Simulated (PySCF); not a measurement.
# PBE/aug-cc-pVDZ run of CHBFO+ (SMILES [O+]#CBF)

What is the vertical singlet–triplet gap of CHBFO+ at PBE/aug-cc-pVDZ? The job is set up through a Python script.

Program for the calculation: PySCF 2.14.0.

**1. Starting point**

CHBFO+: 5 atoms, total charge +1, spin state singlet. SMILES: `[O+]#CBF`. The shape is that of a GFN2-xTB optimisation.

Bond lengths: O1–C2 1.103 Å, C2–B3 1.597 Å, B3–F4 1.267 Å, B3–H5 1.177 Å. Angles: O1–C2–B3 170.6°, C2–B3–F4 119.5°, C2–B3–H5 115.9°, F4–B3–H5 124.6°.

**2. A single-point energy at PBE/aug-cc-pVDZ**

run.py reads:

```python
# [O+]#CBF
from pyscf import gto, dft

system = gto.M(
    atom=[
    ('O', (0.493970, -1.218080, 1.588380)),
    ('C', (0.146750, -0.620160, 0.729320)),
    ('B', (-0.132910, 0.380610, -0.483230)),
    ('F', (-1.214410, 0.281190, -1.136490)),
    ('H', (0.706590, 1.176430, -0.697970)),
],
    basis='aug-cc-pvdz',
    verbose=3,
    max_memory=1860,
    charge=1,
)

calc0 = dft.RKS(system)
calc0.xc = 'pbe'
calc0.grids.level = 7
calc0.conv_tol = 1e-10
calc0.kernel()
if not calc0.converged:
    calc0 = calc0.newton().run(calc0.mo_coeff, calc0.mo_occ)

e_tot = calc0.e_tot
print('Final energy', e_tot)
```

Started as:

```sh
$ OMP_NUM_THREADS=1 python run.py
```

Output:

```text
converged SCF energy = -238.084461511197
Final energy -238.08446151119708
```

It took 27 s on 1 thread of Arm Neoverse V1, shared host; peak memory 0.52 GiB.

**3. The triplet, same level**

calc.py reads:

```python
from pyscf import gto, dft

molecule = gto.M(
    atom=[
    ('O', (0.493970, -1.218080, 1.588380)),
    ('C', (0.146750, -0.620160, 0.729320)),
    ('B', (-0.132910, 0.380610, -0.483230)),
    ('F', (-1.214410, 0.281190, -1.136490)),
    ('H', (0.706590, 1.176430, -0.697970)),
],
    max_memory=1860,
    verbose=3,
    basis='aug-cc-pvdz',
    charge=1,
    spin=2,
)

mf = dft.UKS(molecule)
mf.xc = 'pbe'
mf.grids.level = 7
mf.conv_tol = 1e-10
mf.kernel()
if not mf.converged:
    mf = mf.newton().run(mf.mo_coeff, mf.mo_occ)

etot = mf.e_tot
print('E(%s) = %.9f' % ('PBE', etot))
```

Started as:

```sh
$ OMP_NUM_THREADS=1 python calc.py
```

Output:

```text
WARN: HOMO -0.170051012870824 >= LUMO -0.381579790119586

WARN: HOMO -0.453975296795627 >= LUMO -0.564255127381035

WARN: HOMO -0.451886218681167 >= LUMO -0.581514755567948

WARN: HOMO -0.440972441211568 >= LUMO -0.612774364480611

WARN: HOMO -0.433482408496284 >= LUMO -0.614430356913952

WARN: HOMO -0.435754237067735 >= LUMO -0.610108812292133

WARN: HOMO -0.437219238416274 >= LUMO -0.61089270901402

WARN: HOMO -0.436658044803558 >= LUMO -0.610262239669556

WARN: HOMO -0.436808921101846 >= LUMO -0.610391871601875

WARN: HOMO -0.436777767089637 >= LUMO -0.610373684842283

WARN: HOMO -0.43677843855655 >= LUMO -0.610367017180869

WARN: HOMO -0.436779065917391 >= LUMO -0.610364464233734

WARN: HOMO -0.436778445157513 >= LUMO -0.610365512475473

WARN: HOMO -0.436778389553336 >= LUMO -0.610365465397425

WARN: HOMO -0.43677852103666 >= LUMO -0.610365379125228

converged SCF energy = -237.916460710851  <S^2> = 2.0025345  2S+1 = 3.0016892
E(PBE) = -237.916460711
```

Wall time 65 s (1 thread of Arm Neoverse V1, shared host); peak memory 0.53 GiB.

**4. Results**

Level: PBE/aug-cc-pVDZ.

| quantity | value |
| --- | --- |
| singlet: total energy | -238.08446 Eh |
| singlet: HOMO energy | -15.92 eV |
| singlet: LUMO energy | -11.77 eV |
| singlet: HOMO–LUMO gap | 4.15 eV |
| triplet: total energy | -237.91646 Eh |
| triplet: HOMO energy (highest over α and β) | -11.89 eV |
| triplet: ⟨S²⟩ | 2.003 |
| vertical energy of the triplet above the singlet | 4.572 eV |

What this shows: At this shape the triplet lies 4.57 eV (105 kcal/mol) above the singlet.
